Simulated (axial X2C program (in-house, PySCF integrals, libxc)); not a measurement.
**PbP: bond curves with and without spin–orbit coupling**

Aim: find the lowest determinant of PbP, scan the bond at several levels and fit the constants, once spin-free and once with spin–orbit coupling.

Computed with an in-house X2C program for linear molecules on PySCF integrals. Level: all-electron X2C, Pb dyall-cv3z, P dyall-v3z.

All values are calculated.

**1. The job**

task.json

```json
{
 "zs": [
  82,
  15
 ],
 "q": 0,
 "bas": [
  "dyall-cv3z",
  "dyall-v3z"
 ],
 "levels": [
  "PBE0",
  "HF",
  "B97-3"
 ],
 "cc": true,
 "r0": 2.37,
 "thr": -1.0,
 "nmax": 90,
 "npts": 10,
 "nst": 2,
 "ntry": 6
}
```

Keys: zs atomic numbers; q charge; bas basis sets; levels methods (HF also brings MP2); cc coupled cluster on or off; r0 starting distance in Å; thr threshold in hartree for freezing inner shells (an s shell follows its p shell); nmax most natural virtual spinors; npts points asked for on the curve; nst determinants followed; ntry starts of the search.

Command:

```console
$ python so2c.py task.json out
```

Spin-free means the one-electron spin-free X2C Hamiltonian; two-component (2c) means X2C with spin–orbit coupling and atomic mean-field two-electron Coulomb and Gaunt terms. Basis: Pb dyall-cv3z contracted to [12s14p10d7f1g], P dyall-v3z contracted to [8s7p2d1f]; Gaussian nuclei, density fitting. Masses: Pb 207.977 u, P 30.974 u.

Notation: σ, π±, δ± give the projection m of an orbital's angular momentum (0, ±1, ±2), α and β its spin, Λ and M_S the sums; ω is the projection of a spinor's total angular momentum and Ω the sum. Logs are in hartree.

The results follow Hamiltonian by Hamiltonian and level by level.

**2. Search for the lowest determinant**

PBE0 moves the distance from 2.370 Å to 2.442 Å and compares determinants there.

Spin-free determinants:

```tsv
ΔE (eV)	state	open shells
0.00	M_S = 1/2, Λ = 1	beyond closed shells: π+α, π+β, π-α
0.43	M_S = 1/2, Λ = 0	beyond closed shells: σα
1.34	M_S = 3/2, Λ = 1	beyond closed shells: 2 × π+α, π-α
1.93	M_S = 3/2, Λ = 0	beyond closed shells: σα, π+α, π+β, 2 × π-α
1.93	M_S = 3/2, Λ = 2	beyond closed shells: σα, 2 × π+α, π+β, π-α
2.32	M_S = 1/2, Λ = 0	beyond closed shells: σβ, π+α, π+β, 2 × π-α
2.32	M_S = 1/2, Λ = 2	beyond closed shells: σβ, 2 × π+α, π+β, π-α
```

Two-component determinants:

```json
{"ΔE (eV)": "0.00", "state": "Ω = 3/2", "open shells": "excess of +ω over −ω: ω = 3/2"}
{"ΔE (eV)": "0.24", "state": "Ω = 1/2", "open shells": "excess of +ω over −ω: ω = 1/2"}
{"ΔE (eV)": "1.21", "state": "Ω = 1/2", "open shells": "excess of +ω over −ω: 2 × ω = -1/2, ω = 3/2"}
{"ΔE (eV)": "1.99", "state": "Ω = 5/2", "open shells": "excess of +ω over −ω: ω = -1/2, 2 × ω = 3/2"}
{"ΔE (eV)": "2.07", "state": "Ω = 5/2", "open shells": "excess of +ω over −ω: 2 × ω = 1/2, ω = 3/2"}
{"ΔE (eV)": "2.15", "state": "Ω = 1/2", "open shells": "excess of +ω over −ω: ω = 1/2"}
{"ΔE (eV)": "2.53", "state": "Ω = 7/2", "open shells": "excess of +ω over −ω: ω = 1/2, 2 × ω = 3/2"}
```

**3. PBE0, spin-free**

State followed: M_S = 1/2, Λ = 1 (beyond closed shells: π+α, π+β, π-α). The scan is laid around 2.442 Å, a first estimate of the minimum, and this SCF restarts from the orbitals of the search.

The SCF at the reference distance of 2.442 Å:

```text
spin-free X2C-1e  PBE0
basis functions 208  fitting functions 1151  grid points 5080
iter        total energy     max residual
   1     -21228.040701093     4.58e-05
   2     -21228.040701105     3.74e-05
   3     -21228.040701119     1.07e-05
   4     -21228.040701120     3.12e-06
converged
one-electron -29577.64327160  Coulomb 8501.16101218  exact exchange -102.93050466  xc functional -315.16682707  nuclear repulsion 266.53889002
```

Along the bond, energies from the lowest point:

| R (Å) | E (eV) | μ (D) | HOMO (eV) | LUMO (eV) | iterations |
| --- | --- | --- | --- | --- | --- |
| 2.124 | 0.8414 | -1.83 | -6.18 | -4.56 | 35 |
| 2.222 | 0.3159 | -2.22 | -6.17 | -4.36 | 27 |
| 2.296 | 0.1034 | -2.49 | -6.00 | -4.22 | 22 |
| 2.369 | 0.0076 | -2.75 | -5.84 | -4.10 | 19 |
| 2.442 | 0.0000 | -2.97 | -5.68 | -4.00 | 4 |
| 2.527 | 0.0710 | -3.16 | -5.51 | -3.89 | 20 |
| 2.613 | 0.1961 | -3.25 | -5.38 | -3.82 | 18 |
| 2.723 | 0.3957 | -3.27 | -5.27 | -3.74 | 16 |
| 2.857 | 0.6597 | -3.29 | -5.21 | -3.67 | 15 |

Dipoles are positive if P is the positive end.

Outer orbitals at the reference distance:

```
symmetry  occupied  ε (eV)            atomic character
     δ+β       yes  -23.85                   100% Pb d
     δ-α       yes  -23.84                   100% Pb d
     δ+α       yes  -23.84                   100% Pb d
     δ-β       yes  -23.83                   100% Pb d
      σα       yes  -23.73                    98% Pb d
      σβ       yes  -23.73                    98% Pb d
     π+β       yes  -23.63                   100% Pb d
     π-α       yes  -23.63                   100% Pb d
     π+α       yes  -23.63                   100% Pb d
     π-β       yes  -23.61                   100% Pb d
      σα       yes  -16.37  56% P s, 29% Pb s, 7% Pb p
      σβ       yes  -15.59  44% P s, 41% Pb s, 5% Pb p
      σα       yes  -12.54  53% Pb s, 23% P s, 12% P p
      σβ       yes  -12.12  41% Pb s, 34% P s, 10% P p
     π+α       yes   -6.58  73% P p, 22% Pb p, 4% Pb d
     π-α       yes   -6.58  73% P p, 22% Pb p, 4% Pb d
      σα       yes   -6.46  54% P p, 35% Pb p, 7% Pb s
      σβ       yes   -6.24  53% P p, 36% Pb p, 6% Pb s
     π+β       yes   -5.68  52% P p, 44% Pb p, 2% Pb d
     π-β        no   -4.00           52% Pb p, 45% P p
     π-α        no   -2.40  74% Pb p, 19% P p, 3% Pb d
     π+α        no   -2.40  74% Pb p, 19% P p, 3% Pb d
     π+β        no   -2.11  52% Pb p, 39% P p, 6% Pb d
```

PBE0 fields in the half plane through the axis: z from -2.4 to 4.8 Å across, distance from the axis 0.15 to 2.25 Å upwards; Pb lies at z = 0 and P at z = 2.442 Å; the ELF is damped to zero where the density is low.

log10 density (e/bohr³). Ten even steps from '0' (-4.34 ) to '9' (1.93 ):
```
0011112222222222222111000
0112222222222222222221100
1122233333333333333322110
1223334444433344443332211
1223344555444444444433221
2233445666544455555443321
2234456777655555655543321
2234456898655556875544321
```

ELF. Ten even steps from '0' (0.00 ) to '9' (0.94 ):
```
0000111111112222211100000
0012332211123344433321000
0134554332224555666543100
1466654333234667788765310
3677754333335778899987520
5788644454335786579998741
6788645757525860205999752
6888646343634826781999862
```

Re = 2.412 Å, ωe = 373 cm⁻¹, ωexe = 2.14 cm⁻¹, Be = 0.1075 cm⁻¹, De = 2.53 eV, μ = -2.88 D.

**4. HF, spin-free**

The SCF at the reference distance of 2.442 Å:

```text
spin-free X2C-1e  HF
basis functions 208  fitting functions 1151  grid points 5080
iter        total energy     max residual
   1     -21221.665388027     6.27e-01
   2     -21221.705935229     1.57e-02
   3     -21221.708487133     3.09e-02
   4     -21221.710748484     2.25e-02
   5     -21221.714199491     9.82e-03
   6     -21221.716626454     1.47e-02
   7     -21221.718607180     6.32e-03
   8     -21221.718713332     1.03e-03
   9     -21221.718765543     2.29e-03
  10     -21221.718774158     7.38e-04
  11     -21221.718777770     9.97e-05
  12     -21221.718778045     4.51e-05
  13     -21221.718778092     3.08e-05
  14     -21221.718778098     9.03e-06
  15     -21221.718778100     9.14e-06
  16     -21221.718778101     4.65e-06
  17     -21221.718778101     1.58e-06
converged
one-electron -29578.38147210  Coulomb 8502.07544771  exact exchange -411.95164373  xc functional 0.00000000  nuclear repulsion 266.53889002
```

Re = 2.567 Å, ωe = 259.0 cm⁻¹, ωexe = 1.36 cm⁻¹, Be = 0.09487 cm⁻¹, De = 0.601 eV, μ = -2.30 D. ⟨S²⟩ = 1.53 against 0.75 for a pure state, so this determinant mixes spins.

**5. B97-3, spin-free**

Output at 2.442 Å:

```text
spin-free X2C-1e  B97-3
basis functions 208  fitting functions 1151  grid points 5080
iter        total energy     max residual
   1     -21227.821458423     1.25e-01
   2     -21227.822105474     4.76e-03
   3     -21227.822108736     4.64e-02
   4     -21227.822368780     5.57e-03
   5     -21227.822405978     1.06e-02
   6     -21227.822436540     5.25e-04
   7     -21227.822444221     2.20e-03
   8     -21227.822446646     6.01e-04
   9     -21227.822447110     6.77e-05
  10     -21227.822447140     3.25e-05
  11     -21227.822447143     3.36e-06
converged
one-electron -29578.11736672  Coulomb 8501.64454455  exact exchange -110.87400054  xc functional -307.01451446  nuclear repulsion 266.53889002
```

Re = 2.427 Å, ωe = 372 cm⁻¹, ωexe = 1.32 cm⁻¹, Be = 0.1062 cm⁻¹, De = 2.81 eV, μ = -3.11 D.

**6. MP2 and beyond, spin-free**

Correlated methods: 9 electrons correlated (frozen shells, counted by type: Pb 5 s, 4 p, 3 d, 1 f; P 2 s, 1 p), 233 virtual spinors in MP2, 90 natural virtuals in coupled cluster.

Output of the correlated part at 2.442 Å:

```text
correlated 9  virtual 233  natural virtual 90  E(MP2) -0.164934649  MP2 remainder -0.004026560
iter   CCSD correlation   residual
   1     -0.180439742   1.36e-01
   2     -0.189390590   7.35e-02
   3     -0.192525386   5.04e-02
   4     -0.196399455   3.76e-02
   5     -0.197719984   1.65e-02
   6     -0.198130510   5.27e-03
   7     -0.198153013   2.34e-03
   8     -0.198154081   1.24e-03
   9     -0.198147099   6.26e-04
  10     -0.198147099   2.71e-04
  11     -0.198148084   1.19e-04
  12     -0.198148476   5.82e-05
  13     -0.198149298   2.86e-05
  14     -0.198149892   1.29e-05
  15     -0.198150373   7.40e-06
  16     -0.198150647   4.49e-06
  17     -0.198150860   2.77e-06
  18     -0.198150971   1.42e-06
  19     -0.198151000   6.86e-07
  20     -0.198151004   4.04e-07
(T) -0.012061324  T1 0.1183  D1 0.3021  max T2 0.120
```

T1 in the output is the amplitude norm over the root of the electron number; divide by √2 for the Lee–Taylor value.

MP2: No constants are quoted: the reference is strongly spin-contaminated.

CCSD: Re = 2.432 Å, ωe = 347 cm⁻¹, ωexe = 2.11 cm⁻¹, Be = 0.1057 cm⁻¹, De = 1.97 eV. T1 at Re = 0.084 (Lee–Taylor, the printed value over √2).

CCSD(T): Re = 2.430 Å, ωe = 361 cm⁻¹, ωexe = 1.9 cm⁻¹, Be = 0.1059 cm⁻¹, De = 2.16 eV. T1 at Re = 0.084 (Lee–Taylor, the printed value over √2).

**7. A higher determinant, spin-free**

State: M_S = 1/2, Λ = 0 (beyond closed shells: σα).

Output at the reference distance:

```text
spin-free X2C-1e  PBE0
basis functions 208  fitting functions 1151  grid points 5080
iter        total energy     max residual
   1     -21228.024895877     2.15e-05
   2     -21228.024895882     2.00e-05
   3     -21228.024895884     3.95e-06
converged
one-electron -29576.49121448  Coulomb 8499.99101686  exact exchange -102.91903777  xc functional -315.14455051  nuclear repulsion 266.53889002
```

| R (Å) | E above the lowest PBE0 point (eV) |
| --- | --- |
| 2.124 | 0.608 |
| 2.222 | 0.338 |
| 2.296 | 0.286 |
| 2.369 | 0.325 |
| 2.442 | 0.430 |
| 2.527 | 0.603 |
| 2.613 | 0.796 |
| 2.723 | 1.045 |
| 2.857 | 1.330 |

Re = 2.298 Å, ωe = 413 cm⁻¹, Be = 0.1184 cm⁻¹, μ = -3.06 D. Te = 0.29 eV.

**8. The spin-free curves together**

Energy (eV) of the followed determinant, spin-free, from each level's lowest point:

| R (Å) | PBE0 | HF | MP2 (spin-contaminated) | CCSD | CCSD(T) | B97-3 |
| --- | --- | --- | --- | --- | --- | --- |
| 2.124 | 0.841 | 1.207 | 0.666 | n/a | n/a | 0.926 |
| 2.222 | 0.316 | 0.625 | 0.228 | 0.374 | 0.383 | 0.371 |
| 2.296 | 0.103 | 0.346 | 0.082 | 0.140 | 0.143 | 0.138 |
| 2.369 | 0.008 | 0.164 | 0.016 | 0.026 | 0.026 | 0.023 |
| 2.442 | 0.000 | 0.056 | 0.000 | 0.000 | 0.000 | 0.000 |
| 2.527 | 0.071 | 0.000 | 0.028 | 0.046 | 0.052 | 0.060 |
| 2.613 | 0.196 | 0.001 | 0.093 | 0.143 | 0.161 | 0.184 |
| 2.723 | 0.396 | 0.060 | 0.219 | 0.308 | 0.344 | 0.401 |
| 2.857 | 0.660 | 0.179 | 0.428 | n/a | n/a | 0.692 |

**9. PBE0, 2c**

State followed: Ω = 3/2 (excess of +ω over −ω: ω = 3/2). The scan is laid around 2.442 Å, a first estimate of the minimum, and this SCF restarts from the orbitals of the search.

Output at 2.442 Å:

```text
two-component X2C + atomic mean field  PBE0
basis functions 208  fitting functions 1151  grid points 5080
iter        total energy     max residual
   1     -21234.053883028     1.57e-05
   2     -21234.053883028     1.45e-06
converged
one-electron -29561.83716112  Coulomb 8499.65828431  exact exchange -102.92905053  xc functional -315.24373960  nuclear repulsion 266.53889002  atomic mean-field constant -20.24110611
```

Along the bond, energies from the lowest point:

| R (Å) | E (eV) | μ (D) | HOMO (eV) | LUMO (eV) | iterations |
| --- | --- | --- | --- | --- | --- |
| 2.124 | 0.8629 | -1.64 | -6.13 | -4.31 | 36 |
| 2.222 | 0.3454 | -1.97 | -6.06 | -4.11 | 29 |
| 2.296 | 0.1309 | -2.19 | -5.97 | -3.97 | 24 |
| 2.369 | 0.0254 | -2.38 | -5.86 | -3.84 | 21 |
| 2.442 | 0.0000 | -2.53 | -5.75 | -3.73 | 2 |
| 2.527 | 0.0401 | -2.65 | -5.64 | -3.60 | 20 |
| 2.613 | 0.1273 | -2.72 | -5.55 | -3.48 | 19 |
| 2.723 | 0.2764 | -2.77 | -5.48 | -3.35 | 17 |
| 2.857 | 0.4813 | -2.83 | -5.44 | -3.22 | 17 |

Dipoles are positive if P is the positive end.

Outer spinors at the reference distance:

| ω | occupied | ε (eV) | atomic character | λ mixture |
| --- | --- | --- | --- | --- |
| 3/2 | yes | -24.98 | 100% Pb d | 82% δ, 18% π |
| -3/2 | yes | -24.94 | 100% Pb d | 82% δ, 18% π |
| 1/2 | yes | -24.87 | 99% Pb d | 58% π, 42% σ |
| -1/2 | yes | -24.86 | 99% Pb d | 57% π, 42% σ |
| -5/2 | yes | -22.43 | 100% Pb d | 100% δ |
| 5/2 | yes | -22.41 | 100% Pb d | 100% δ |
| 1/2 | yes | -22.37 | 98% Pb d | 58% σ, 42% π |
| -1/2 | yes | -22.35 | 98% Pb d | 58% σ, 42% π |
| 3/2 | yes | -22.29 | 100% Pb d | 82% π, 18% δ |
| -3/2 | yes | -22.28 | 100% Pb d | 82% π, 18% δ |
| 1/2 | yes | -16.46 | 60% P s, 24% Pb s, 8% Pb p | 100% σ |
| -1/2 | yes | -15.49 | 45% P s, 40% Pb s, 6% Pb p | 100% σ |
| 1/2 | yes | -12.40 | 57% Pb s, 19% P s, 14% P p | 100% σ |
| -1/2 | yes | -12.00 | 42% Pb s, 33% P s, 11% P p | 100% σ |
| -1/2 | yes | -6.90 | 66% P p, 29% Pb p, 3% Pb d | 90% π, 10% σ |
| 1/2 | yes | -6.71 | 45% P p, 45% Pb p, 6% Pb s | 82% σ, 18% π |
| 3/2 | yes | -6.69 | 81% P p, 13% Pb p, 4% Pb d | 100% π |
| -1/2 | yes | -6.26 | 58% P p, 31% Pb p, 6% Pb s | 85% σ, 15% π |
| 1/2 | yes | -5.75 | 49% P p, 45% Pb p | 84% π, 16% σ |
| -3/2 | no | -3.73 | 54% P p, 42% Pb p, 2% Pb d | 100% π |
| -1/2 | no | -2.58 | 70% Pb p, 23% P p, 3% P d | 93% π, 7% σ |
| 1/2 | no | -2.24 | 52% P p, 38% Pb p, 6% Pb d | 97% π, 3% σ |
| 3/2 | no | -1.87 | 82% Pb p, 12% P p, 4% P d | 100% π |

PBE0 fields in the half plane through the axis: z from -2.4 to 4.8 Å across, distance from the axis 0.15 to 2.25 Å upwards; Pb lies at z = 0 and P at z = 2.442 Å; the ELF is damped to zero where the density is low.

log10 density (e/bohr³). Ten even steps from ' ' (-4.36 ) to '@' (1.93 ):
```
    ........::::::::::::::::::::::::::......      
  ....::::::::::::::::::::::::::::::::::::....    
....::::::------------------------------::::....  
..::::------==========------========------::::....
..::::----====++++++====================----::::..
::::----====++******++======++++++++++====----::..
::::--====++**######**++++++++++**++++++==----::..
::::--====++**%%@@%%**++++++++**%%##++++====--::..
```

ELF. Ten even steps from ' ' (0.00 ) to '@' (0.93 ):
```
        ..................::::::::::....          
    ..::------::::::....::----======----::..      
  ..--==++++====----::::--==++********++==--..    
..--++******++==--------==++**##%%%%%%####++--..  
::++######++==----------==**%%%%%%@@@@@@%%##++::  
==**####**++====++==----++##%%##++##@@@@@@%%**==..
++##%%##**==++##++##++--==%%**  ::  ++@@@@@@##++::
++##%%##**==**--==--**--==%%::**##%%..@@@@@@%%++::
```

Re = 2.434 Å, ωe = 331 cm⁻¹, ωexe = 2.19 cm⁻¹, Be = 0.1056 cm⁻¹, De = 1.74 eV, μ = -2.52 D.

**10. HF, 2c**

Output at 2.442 Å:

```text
two-component X2C + atomic mean field  HF
basis functions 208  fitting functions 1151  grid points 5080
iter        total energy     max residual
   1     -21227.597295021     1.04e+00
   2     -21227.638447086     1.57e-02
   3     -21227.641977859     6.86e-02
   4     -21227.645208419     5.96e-02
   5     -21227.647514219     1.16e-02
   6     -21227.648558843     1.57e-02
   7     -21227.648838803     7.33e-03
   8     -21227.648900104     8.86e-04
   9     -21227.648939146     3.43e-03
  10     -21227.648948673     1.53e-03
  11     -21227.648951333     1.53e-04
  12     -21227.648952056     3.96e-04
  13     -21227.648952371     2.17e-04
  14     -21227.648952533     5.69e-05
  15     -21227.648952623     1.08e-04
  16     -21227.648952661     7.30e-05
  17     -21227.648952674     1.23e-05
  18     -21227.648952678     1.47e-05
  19     -21227.648952680     1.30e-05
  20     -21227.648952680     3.54e-06
  21     -21227.648952680     9.00e-07
converged
one-electron -29562.69564537  Coulomb 8500.68512971  exact exchange -411.93622093  xc functional 0.00000000  nuclear repulsion 266.53889002  atomic mean-field constant -20.24110611
```

Re = 2.607 Å, ωe = 226.0 cm⁻¹, ωexe = 3.22 cm⁻¹, Be = 0.09202 cm⁻¹, De = 0.274 eV, μ = -2.09 D.

**11. B97-3, 2c**

The SCF at the reference distance of 2.442 Å:

```text
two-component X2C + atomic mean field  B97-3
basis functions 208  fitting functions 1151  grid points 5080
iter        total energy     max residual
   1     -21233.825786202     1.41e-01
   2     -21233.826591340     4.84e-03
   3     -21233.826657341     4.79e-02
   4     -21233.826878671     8.52e-03
   5     -21233.826921649     1.22e-02
   6     -21233.826956033     5.87e-04
   7     -21233.826963927     2.14e-03
   8     -21233.826964954     3.15e-04
   9     -21233.826965322     5.52e-05
  10     -21233.826965331     3.62e-05
  11     -21233.826965333     2.08e-06
converged
one-electron -29562.25148207  Coulomb 8500.07902930  exact exchange -110.87112118  xc functional -307.08117529  nuclear repulsion 266.53889002  atomic mean-field constant -20.24110611
```

Re = 2.443 Å, ωe = 340 cm⁻¹, ωexe = 1.95 cm⁻¹, Be = 0.1048 cm⁻¹, De = 1.79 eV, μ = -2.78 D.

**12. MP2 and beyond, 2c**

Correlated methods: 9 electrons correlated (frozen shells, counted by type: Pb 5 s, 4 p, 3 d, 1 f; P 2 s, 1 p), 233 virtual spinors in MP2, 90 natural virtuals in coupled cluster.

Output of the correlated part at 2.442 Å:

```text
correlated 9  virtual 233  natural virtual 90  E(MP2) -0.160863041  MP2 remainder -0.003992810
iter   CCSD correlation   residual
   1     -0.176675926   1.30e-01
   2     -0.185210722   6.59e-02
   3     -0.187646069   4.21e-02
   4     -0.190177527   3.06e-02
   5     -0.191215143   1.42e-02
   6     -0.191399646   4.54e-03
   7     -0.191461399   2.21e-03
   8     -0.191445605   1.28e-03
   9     -0.191451768   7.27e-04
  10     -0.191452810   3.55e-04
  11     -0.191456641   1.41e-04
  12     -0.191457167   5.98e-05
  13     -0.191458342   2.91e-05
  14     -0.191458960   1.36e-05
  15     -0.191459466   7.43e-06
  16     -0.191459679   3.65e-06
  17     -0.191459718   1.71e-06
  18     -0.191459744   1.03e-06
  19     -0.191459747   5.62e-07
(T) -0.010590633  T1 0.0947  D1 0.2413  max T2 0.108
```

MP2: No constants are quoted: the reference is strongly spin-contaminated.

CCSD: Re = 2.466 Å, ωe = 302 cm⁻¹, ωexe = 2.1 cm⁻¹, Be = 0.1029 cm⁻¹, De = 1.10 eV. T1 at Re = 0.066 (Lee–Taylor, the printed value over √2).

CCSD(T): Re = 2.457 Å, ωe = 317 cm⁻¹, ωexe = 2.16 cm⁻¹, Be = 0.1036 cm⁻¹, De = 1.25 eV. T1 at Re = 0.066 (Lee–Taylor, the printed value over √2).

**13. A higher determinant, 2c**

State: Ω = 1/2 (excess of +ω over −ω: ω = 1/2).

Output at the reference distance:

```text
two-component X2C + atomic mean field  PBE0
basis functions 208  fitting functions 1151  grid points 5080
iter        total energy     max residual
   1     -21234.045147828     8.38e-05
   2     -21234.045147830     3.49e-06
converged
one-electron -29561.14822363  Coulomb 8498.95252522  exact exchange -102.92102639  xc functional -315.22620694  nuclear repulsion 266.53889002  atomic mean-field constant -20.24110611
```

| R (Å) | E above the lowest PBE0 point (eV) |
| --- | --- |
| 2.124 | 0.699 |
| 2.222 | 0.362 |
| 2.296 | 0.242 |
| 2.369 | 0.206 |
| 2.442 | 0.238 |
| 2.527 | 0.341 |
| 2.613 | 0.497 |
| 2.723 | 0.750 |
| 2.857 | 1.099 |

Re = 2.368 Å, ωe = 355 cm⁻¹, ωexe = 0.588 cm⁻¹, Be = 0.1115 cm⁻¹, μ = -2.79 D. Te = 0.21 eV.

**14. The 2c curves together**

Energy (eV) of the followed determinant, 2c, from each level's lowest point:

| R (Å) | PBE0 | HF | MP2 (spin-contaminated) | CCSD | CCSD(T) | B97-3 |
| --- | --- | --- | --- | --- | --- | --- |
| 2.124 | 0.863 | 1.309 | 0.850 | n/a | n/a | 0.931 |
| 2.222 | 0.345 | 0.705 | 0.369 | 0.416 | 0.413 | 0.387 |
| 2.296 | 0.131 | 0.410 | 0.170 | 0.176 | 0.171 | 0.155 |
| 2.369 | 0.025 | 0.213 | 0.058 | 0.048 | 0.044 | 0.035 |
| 2.442 | 0.000 | 0.091 | 0.006 | 0.000 | 0.000 | 0.000 |
| 2.527 | 0.040 | 0.018 | 0.000 | 0.013 | 0.021 | 0.036 |
| 2.613 | 0.127 | 0.000 | 0.038 | 0.073 | 0.091 | 0.126 |
| 2.723 | 0.276 | 0.027 | 0.137 | 0.189 | 0.220 | 0.286 |
| 2.857 | 0.481 | 0.091 | 0.314 | n/a | n/a | 0.507 |

Time for the job: 3.7 min (1 thread of AMD EPYC 7B13 (Zen 3), shared host); peak memory 0.64 GiB.

**15. Constants**

Lowest determinant that the search found at its distance, spin-free: M_S = 1/2, Λ = 1 (beyond closed shells: π+α, π+β, π-α).

Lowest determinant that the search found at its distance, 2c: Ω = 3/2 (excess of +ω over −ω: ω = 3/2).

| Hamiltonian | level | Re (Å) | ωe (cm⁻¹) | De (eV) | μ (D) |
| --- | --- | --- | --- | --- | --- |
| spin-free | PBE0 | 2.412 | 373 | 2.53 | -2.88 |
| spin-free | HF | 2.567 | 259.0 | 0.601 | -2.30 |
| spin-free | CCSD | 2.432 | 347 | 1.97 | n/a |
| spin-free | CCSD(T) | 2.430 | 361 | 2.16 | n/a |
| spin-free | B97-3 | 2.427 | 372 | 2.81 | -3.11 |
| 2c | PBE0 | 2.434 | 331 | 1.74 | -2.52 |
| 2c | HF | 2.607 | 226.0 | 0.274 | -2.09 |
| 2c | CCSD | 2.466 | 302 | 1.10 | n/a |
| 2c | CCSD(T) | 2.457 | 317 | 1.25 | n/a |
| 2c | B97-3 | 2.443 | 340 | 1.79 | -2.78 |

Dipoles are positive if P is the positive end. No constants: spin-free MP2 (the reference is strongly spin-contaminated); 2c MP2 (the reference is strongly spin-contaminated). Spin-free ⟨S²⟩ is off its pure value at HF 1.53.

Time per point (s) on 1 thread of AMD EPYC 7B13 (Zen 3), shared host (2c runs; CCSD comes with the CCSD(T) run); the times are rough: PBE0 1.7, HF 1.7, CCSD(T) 5.8, B97-3 1.8.

At CCSD(T), going from spin-free to two-component changes Re by +27 mÅ, ωe by -12.4 %, so spin–orbit coupling matters for this bond. De moves by -0.91 eV; both De rest on single-determinant atoms, which can miss part of an open shell's spin–orbit lowering.

De refers to Pb + P, each in the lowest determinant found, which need not be this curve's own limit. The state is a single determinant with fixed occupations, the lowest that a limited PBE0 search found. De is counted from the lowest determinant-based energies of the atoms at the same level, without counterpoise correction. Density functionals use the spin component along the axis (collinear). Coupled cluster ran in a truncated set of natural virtual spinors; the MP2 energy of the rest was added. The spin-free determinant is spin-contaminated at some levels. With the outer-core shells frozen, correlated bond lengths of heavy atoms tend to come out a few hundredths of an ångström too long. T1 at Re is 0.084 (Lee–Taylor), above the customary mark of 0.02.

Time and hardware: 13 timed runs behind this (inputs of 2 atoms) needed 7 to 49 s of wall time each (median 15 s), on one thread of AMD EPYC 7B13 (Zen 3). The machines were shared with other jobs.
